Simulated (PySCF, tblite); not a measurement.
**C₃H₁₁FSeSi₂: geometry, infrared bands and NMR shifts**

Wanted: the infrared bands and NMR shifts of C₃H₁₁FSeSi₂ (`C[C@@H](F)[SiH2][C@H]([SiH3])[SeH]`), by calculation.

The runs use tblite 0.8.0 and PySCF 2.14.0, with density-fitted response routines of our own; the level of theory stands in each step. All values are computed, except where a source is named. Atoms are numbered from 0 throughout.

**1. The starting structure**

18 atoms, charge 0, multiplicity 1; geometry from: force field or distance geometry start.

Bonds of the start (Å): C0–C1 1.53, C1–F2 1.39, C1–Si3 1.87, Si3–C4 1.87, C4–Si5 1.87, C4–Se6 1.96, C0–H7 1.11, C0–H8 1.11, C0–H9 1.10, C1–H10 1.10, Si3–H11 1.49, Si3–H12 1.46, C4–H13 1.10, Si5–H14 1.48, Si5–H15 1.46, Si5–H16 1.47, Se6–H17 1.53.

**2. Geometry optimisation with GFN2-xTB**

What the job is given:

```
{"job": {"kind": "relax", "xc": "GFN2-xTB", "basis": "xTB"}, "charge": 0, "multiplicity": 1}
C      2.459900    -0.115500     0.674200
C      1.858500    -0.514200    -0.680400
F      2.545900    -1.629200    -1.150300
Si     0.040200    -0.928800    -0.524500
C     -0.938800     0.544800     0.075200
Si    -2.741300     0.071300     0.233300
Se    -0.763200     1.997800    -1.223000
H      2.331800    -0.925300     1.421300
H      1.961300     0.803800     1.053700
H      3.531200     0.096100     0.562900
H      1.978200     0.314000    -1.395000
H     -0.125500    -2.039000     0.448500
H     -0.472300    -1.365400    -1.816900
H     -0.550300     0.877000     1.051700
H     -3.510100     1.242500     0.705000
H     -3.256800    -0.365900    -1.056300
H     -2.864700    -1.019000     1.212800
H     -1.492700     2.961400    -0.277200
```

On the command line:

```
$ OMP_NUM_THREADS=1 python probes_run.py task.json out
```

This one command runs all jobs of the session in turn.

The log of the run:

```text
step      E/eV     max force
  0    -635.74118    1.358
  1    -635.83736    0.855
  2    -635.89407    0.411
  3    -635.90458    0.275
  4    -635.91860    0.274
  5    -635.92319    0.223
  6    -635.92825    0.119
  7    -635.93057    0.111
  8    -635.93305    0.143
  9    -635.93591    0.182
 10    -635.93981    0.171
 11    -635.94359    0.127
 12    -635.94651    0.121
 13    -635.94881    0.122
 14    -635.95104    0.129
 15    -635.95271    0.104
 16    -635.95375    0.090
 17    -635.95455    0.072
 18    -635.95551    0.111
 19    -635.95673    0.152
 20    -635.95799    0.140
 21    -635.95900    0.081
 22    -635.95977    0.060
 23    -635.96049    0.070
 24    -635.96126    0.105
 25    -635.96206    0.102
 26    -635.96284    0.068
 27    -635.96348    0.054
 28    -635.96393    0.051
 29    -635.96425    0.058
 30    -635.96455    0.051
 31    -635.96494    0.058
 32    -635.96542    0.055
 33    -635.96592    0.064
 34    -635.96639    0.062
 35    -635.96683    0.053
 36    -635.96720    0.044
 37    -635.96749    0.039
 38    -635.96771    0.040
 39    -635.96792    0.044
 40    -635.96817    0.047
 41    -635.96845    0.044
 42    -635.96871    0.033
 43    -635.96892    0.031
 44    -635.96908    0.028
 45    -635.96923    0.030
 46    -635.96940    0.029
 47    -635.96956    0.029
 48    -635.96972    0.029
 49    -635.96988    0.032
 50    -635.97004    0.032
 51    -635.97021    0.023
 52    -635.97037    0.028
 53    -635.97051    0.027
 54    -635.97061    0.027
 55    -635.97071    0.033
 56    -635.97084    0.026
 57    -635.97099    0.027
 58    -635.97109    0.029
 59    -635.97122    0.030
 60    -635.97135    0.025
 61    -635.97146    0.024
 62    -635.97154    0.021
 63    -635.97160    0.018
 64    -635.97166    0.018
 65    -635.97174    0.024
 66    -635.97184    0.022
 67    -635.97192    0.016
 68    -635.97197    0.018
 69    -635.97202    0.016
 70    -635.97208    0.016
 71    -635.97214    0.016
 72    -635.97220    0.016
 73    -635.97224    0.017
 74    -635.97229    0.019
 75    -635.97235    0.025
 76    -635.97245    0.026
 77    -635.97256    0.026
 78    -635.97267    0.029
 79    -635.97281    0.030
 80    -635.97299    0.029
 81    -635.97318    0.026
 82    -635.97338    0.032
 83    -635.97361    0.036
 84    -635.97383    0.029
 85    -635.97397    0.021
 86    -635.97408    0.022
 87    -635.97415    0.023
 88    -635.97424    0.020
 89    -635.97433    0.019
 90    -635.97439    0.017
 91    -635.97444    0.017
 92    -635.97450    0.022
 93    -635.97457    0.022
 94    -635.97466    0.024
 95    -635.97476    0.026
 96    -635.97486    0.018
 97    -635.97494    0.015
 98    -635.97498    0.012
 99    -635.97501    0.013
100    -635.97504    0.014
101    -635.97510    0.019
102    -635.97518    0.025
103    -635.97526    0.022
104    -635.97529    0.014
105    -635.97531    0.009
```

Along the way: (not every step is listed)

```csv
step,energy from step 0 (eV),largest force (eV/Å)
0,0.0000,1.3585
1,-0.0962,0.8546
2,-0.1529,0.4107
3,-0.1634,0.2747
4,-0.1774,0.2744
5,-0.1820,0.2228
6,-0.1871,0.1192
7,-0.1894,0.1106
8,-0.1919,0.1428
17,-0.2134,0.0722
26,-0.2217,0.0677
35,-0.2256,0.0533
44,-0.2279,0.0285
53,-0.2293,0.0270
62,-0.2304,0.0211
71,-0.2310,0.0161
80,-0.2318,0.0290
89,-0.2332,0.0187
98,-0.2338,0.0116
100,-0.2339,0.0136
101,-0.2339,0.0190
102,-0.2340,0.0251
103,-0.2341,0.0221
104,-0.2341,0.0145
105,-0.2341,0.0095
```

Close pairs (by a distance rule), those that changed most:

```csv
bond,before (Å),after (Å),change (Å)
Se6–H17,1.535,1.453,-0.081
C1–Si3,1.871,1.924,+0.052
Si3–C4,1.868,1.908,+0.040
C4–Si5,1.870,1.907,+0.037
C4–Se6,1.956,1.987,+0.030
C0–H8,1.113,1.087,-0.025
C0–H7,1.109,1.088,-0.021
Si3–H11,1.486,1.465,-0.020
```

The final coordinates are the input of the step that follows.

**3. Infrared spectrum with GFN2-xTB**

What the job is given:

```
{"job": {"kind": "ir", "xc": "GFN2-xTB", "basis": "xTB"}, "charge": 0, "multiplicity": 1}
C      2.534049    -0.020252     0.603823
C      1.859704    -0.507802    -0.666744
F      2.569822    -1.599268    -1.161667
Si     0.032880    -1.067401    -0.442913
C     -0.986617     0.404632     0.215244
Si    -2.874942     0.138126     0.184062
Se    -0.499739     1.983668    -0.887402
H      2.487436    -0.786627     1.374355
H      2.029822     0.875749     0.957939
H      3.579621     0.217728     0.415438
H      1.944567     0.261192    -1.447748
H     -0.012745    -2.148169     0.545088
H     -0.468570    -1.489425    -1.751696
H     -0.660794     0.646908     1.229564
H     -3.506980     1.342309     0.735323
H     -3.301716    -0.070693    -1.195922
H     -3.167854    -1.023683     1.021704
H     -1.566701     2.849324    -0.413419
```

The log of the run:

```text
mode    cm-1     km/mol
  1      36.6      0.76
  2      46.4      2.26
  3      70.2      1.66
  4     119.0      0.26
  5     131.2      1.42
  6     146.2      1.28
  7     174.4     10.97
  8     194.6      0.80
  9     211.7      0.23
 10     252.9      5.61
 11     290.9      3.20
 12     393.1     20.69
 13     427.8      4.24
 14     489.8      9.44
 15     520.4     20.75
 16     560.3     40.32
 17     624.8     89.17
 18     662.3     26.59
 19     682.9     34.14
 20     694.9    257.83
 21     718.1     37.03
 22     742.1     54.70
 23     759.2    266.68
 24     774.3    148.41
 25     784.3    542.10
 26     851.1    123.49
 27     907.8     28.89
 28     997.7      6.91
 29    1061.3     89.30
 30    1069.8     40.50
 31    1091.0      8.56
 32    1119.4     17.17
 33    1247.5      4.71
 34    1287.4      3.28
 35    1399.1      9.28
 36    1475.9      1.13
 37    1496.5      3.97
 38    1987.9    420.59
 39    2229.0    234.26
 40    2261.0    143.72
 41    2273.6    150.56
 42    2279.6    457.45
 43    2301.8    367.18
 44    2872.9     69.15
 45    2916.0     23.82
 46    3023.5     24.34
 47    3035.2     11.22
 48    3036.4     35.48
```

The strongest bands and the atoms that carry them (share of the mass-weighted mode):

```csv
cm⁻¹,km/mol,atoms
695,257.8,"H12 35 %, H11 34 %, Si3 13 %"
759,266.7,"H16 45 %, H15 24 %"
784,542.1,"H14 32 %, H16 27 %, H15 23 %, Si5 13 %"
1988,420.6,H17 99 %
2229,234.3,H14 96 %
2274,150.6,H12 90 %
2280,457.4,H16 85 %
2302,367.2,H15 91 %
```

**4. NMR shieldings: PBE0/pcSseg-1**

Same as in step 3 but for these lines:

```diff
@@ -1,2 +1,2 @@
-{"job": {"kind": "ir", "xc": "GFN2-xTB", "basis": "xTB"}, "charge": 0, "multiplicity": 1}
+{"job": {"kind": "nmr", "xc": "PBE0", "basis": "pcSseg-1"}, "charge": 0, "multiplicity": 1}
 C      2.534049    -0.020252     0.603823
```

Level: GIAO PBE0/pcSseg-1 NMR shielding, non-relativistic, gas phase.

The log of the run:

```text
coarse grid: 68192 points
cycle   1  E = -3200.1746939606  dE = -6.779e-01  |g| = 8.254e-01  |ddm| = 3.812e+00
cycle   2  E = -3200.1537075727  dE =  2.099e-02  |g| = 7.621e-01  |ddm| = 8.230e-01
cycle   3  E = -3200.2275242031  dE = -7.382e-02  |g| = 1.971e-01  |ddm| = 5.699e-01
cycle   4  E = -3200.2335245997  dE = -6.000e-03  |g| = 4.162e-02  |ddm| = 1.419e-01
cycle   5  E = -3200.2338462817  dE = -3.217e-04  |g| = 1.015e-02  |ddm| = 3.963e-02
cycle   6  E = -3200.2338708586  dE = -2.458e-05  |g| = 2.400e-03  |ddm| = 1.006e-02
cycle   7  E = -3200.2338717277  dE = -8.691e-07  |g| = 1.098e-03  |ddm| = 2.903e-03
final grid: 141248 points
cycle   8  E = -3200.2338465681  dE =  4.514e-07  |g| = 1.816e-03  |ddm| = 3.699e-03
cycle   9  E = -3200.2338450473  dE =  1.521e-06  |g| = 3.045e-03  |ddm| = 4.461e-03
cycle  10  E = -3200.2338474234  dE = -2.376e-06  |g| = 8.556e-05  |ddm| = 2.775e-03
cycle  11  E = -3200.2338474252  dE = -1.749e-09  |g| = 1.318e-05  |ddm| = 7.788e-05
cycle  12  E = -3200.2338474252  dE = -2.638e-11  |g| = 4.892e-06  |ddm| = 1.579e-05
converged SCF energy = -3200.2338474252

GIAO shielding tensors (ppm)
atom      isotropic    diamagn.    paramagn.     s11        s22        s33       span
  0 C      166.126     248.958     -82.832    149.836    164.038    184.505     34.669
  1 C      100.512     251.216    -150.704     53.417     75.838    172.279    118.862
  2 F      419.717     471.710     -51.993    382.549    406.482    470.120     87.571
  3 Si     386.362     880.905    -494.542    365.361    372.764    420.963     55.602
  4 C      188.199     259.236     -71.037    176.270    183.713    204.612     28.342
  5 Si     406.928     879.668    -472.739    367.331    383.580    469.874    102.543
  6 Se    1793.606    3000.073   -1206.467   1493.466   1556.712   2330.641    837.175
  7 H       30.191      30.214      -0.023     26.378     28.725     35.470      9.092
  8 H       30.212      31.649      -1.437     24.883     31.215     34.539      9.655
  9 H       29.680      27.759       1.921     25.766     26.713     36.561     10.795
 10 H       26.478      31.703      -5.225     23.007     25.210     31.218      8.210
 11 H       27.515      30.238      -2.723     23.665     25.907     32.973      9.308
 12 H       27.379      29.916      -2.537     23.643     26.321     32.173      8.530
 13 H       30.031      34.318      -4.287     24.437     27.486     38.172     13.734
 14 H       27.718      29.204      -1.485     23.618     25.982     33.555      9.937
 15 H       27.649      28.893      -1.244     24.287     26.081     32.579      8.292
 16 H       27.346      28.595      -1.249     22.894     25.140     34.005     11.111
 17 H       29.513      31.635      -2.122     19.806     26.295     42.439     22.633
```

Wall time 90 s (1 thread of Arm Neoverse N1, shared host); peak memory 1 GiB.

Shifts follow as δ = σ(reference) − σ, with reference shieldings (ppm) from runs at the same level and on the same kind of geometry: 1H TMS 31.72, 13C TMS 186.9, 29Si TMS 349.2, 19F CFCl3 170.9, 77Se Me2Se 1758. The references are single molecules in the gas phase, so shifts against H2O, NH3, PH3, H3PO4 or CFCl3 are not on the usual liquid scales and can be off by tens of ppm. Atoms listed in one row are averaged.

```csv
atoms,environment,σ (ppm),δ (ppm)
C1,sp3 CH bonded to F and Si,100.5,86.4
C0,methyl carbon,166.1,20.8
C4,sp3 CH bonded to Se and 2 Si,188.2,-1.3
H10,hydrogen on an sp3 CH bonded to F and Si,26.48,5.24
H12,hydrogen on a silicon bonded to 2 C,27.38,4.34
H11,hydrogen on a silicon bonded to 2 C,27.51,4.20
"H14, H15, H16",hydrogen on a silicon bonded to C,27.57,4.15
H17,hydrogen on a selenium bonded to C,29.51,2.20
"H7, H8, H9",hydrogen on a methyl carbon,30.03,1.69
H13,hydrogen on an sp3 CH bonded to Se and 2 Si,30.03,1.69
F2,fluorine on an sp3 carbon,419.7,-248.8
Si3,"silicon bonded to 2 C, 2 H",386.4,-37.2
Si5,"silicon bonded to C, 3 H",406.9,-57.8
Se6,"selenium bonded to C, H",1794,-35
```

The run also stored atomic charges by several schemes (e):

```csv
atoms,Mulliken,IAO,Hirshfeld,ESP fit
C0,-0.28,-0.43,-0.13,-0.21
C1,-0.13,-0.07,-0.02,0.06
F2,-0.34,-0.33,-0.13,-0.26
Si3,0.69,0.74,0.32,0.42
C4,-0.88,-0.76,-0.21,-0.77
Si5,0.54,0.61,0.30,0.36
Se6,-0.15,0.00,0.02,-0.19
```

Mayer bond orders: C0–C1 1.04, C1–F2 0.83, C1–Si3 0.88, Si3–C4 0.81, C4–Si5 0.85, C4–Se6 1.02.

The fields below are evaluated on a grid from the run's orbitals.

Frontier orbitals at PBE0/pcSseg-1, with the share of their density that lies nearest to each atom:

```csv
orbital,energy (eV),lies on
HOMO,-6.80,Se6 75 %; H17 10 %
LUMO,-0.51,Se6 29 %; C4 14 %; H17 10 %
```

ELF in a plane through or near 5 of the atoms.

Values, 10 rows by 14 columns:
```
0.00 0.00 0.00 0.00 0.00 0.00 0.00 0.00 0.00 0.00 0.00 0.00 0.00 0.00
0.00 0.00 0.00 0.00 0.00 0.00 0.00 0.01 0.01 0.00 0.00 0.00 0.00 0.00
0.00 0.00 0.00 0.00 0.01 0.01 0.13 0.65 0.24 0.41 0.02 0.00 0.00 0.00
0.00 0.00 0.37 0.85 0.45 0.96 0.03 0.34 0.20 0.05 0.06 0.95 0.36 0.00
0.00 0.00 0.97 1.00 0.21 0.70 0.02 0.46 0.54 0.53 0.89 1.00 0.90 0.00
0.00 0.00 0.07 0.20 0.65 0.55 0.33 0.87 0.56 0.43 0.57 0.52 0.12 0.00
0.00 0.00 0.00 0.08 0.07 0.12 0.37 0.24 0.12 0.31 0.71 0.27 0.01 0.00
0.00 0.00 0.00 0.01 0.01 0.07 0.98 0.88 0.03 0.04 0.30 0.05 0.00 0.00
0.00 0.00 0.00 0.00 0.00 0.01 0.19 0.10 0.00 0.00 0.00 0.00 0.00 0.00
0.00 0.00 0.00 0.00 0.00 0.00 0.00 0.00 0.00 0.00 0.00 0.00 0.00 0.00
```
The map spans 12.6 Å across and 10.1 Å up, centred on the molecule. Atoms in the plane (x, y in Å): C0 (-2.5, 0.5), C4 (1.0, 0.3), Si5 (2.9, -0.3), H9 (-3.5, 0.9), H14 (3.7, 0.8).

On the surface of density 0.002 e/bohr³ the electrostatic potential runs from -1.10 V near F2 to 1.24 V near H16.

**5. Results**

| quantity | value |
| --- | --- |
| strongest single infrared mode (GFN2-xTB) | 784 cm⁻¹, 542 km/mol |
| zero-point energy (GFN2-xTB) | 75.4 kcal/mol |
| 13C shifts against TMS (PBE0/pcSseg-1) | 86.4, 20.8, -1.3 ppm |
| 1H shifts against TMS (PBE0/pcSseg-1, means over atoms taken as alike) | 5.24, 4.34, 4.20, 4.15, 2.20, 1.69, 1.69 ppm |
| 19F shifts against CFCl3 (PBE0/pcSseg-1) | -248.8 ppm |
| 29Si shifts against TMS (PBE0/pcSseg-1) | -37.2, -57.8 ppm |
| 77Se shifts against Me2Se (PBE0/pcSseg-1) | -35 ppm |
| surface potential, least and greatest | -1.10 V and 1.24 V |

What this shows: Relaxing lowered the energy by 0.234 eV in 105 steps; the close pair that moved most is Se6–H17, from 1.535 to 1.453 Å. No mode is imaginary among the 48: a minimum at this level. The strongest single mode, at 784 cm⁻¹, is spread over several atoms, H14, H16, H15, Si5 among them. Unscaled tight-binding wavenumbers are off by several per cent, some by more. Its intensities can rank the bands wrongly. The most deshielded hydrogen is H10 (hydrogen on an sp3 CH bonded to F and Si), at 5.24 ppm: its carbon carries F, an electronegative neighbour. At PBE0/pcSseg-1: The largest span, 837 ppm, is at Se6, where the paramagnetic term is -1206 ppm. At PBE0/pcSseg-1, counted by nearest atom on the grid, the HOMO lies on Se6 75 %; H17 10 %, the LUMO on Se6 29 %; C4 14 %. Spin-orbit coupling is left out, which matters for shieldings and couplings at and beside the heavy atoms.
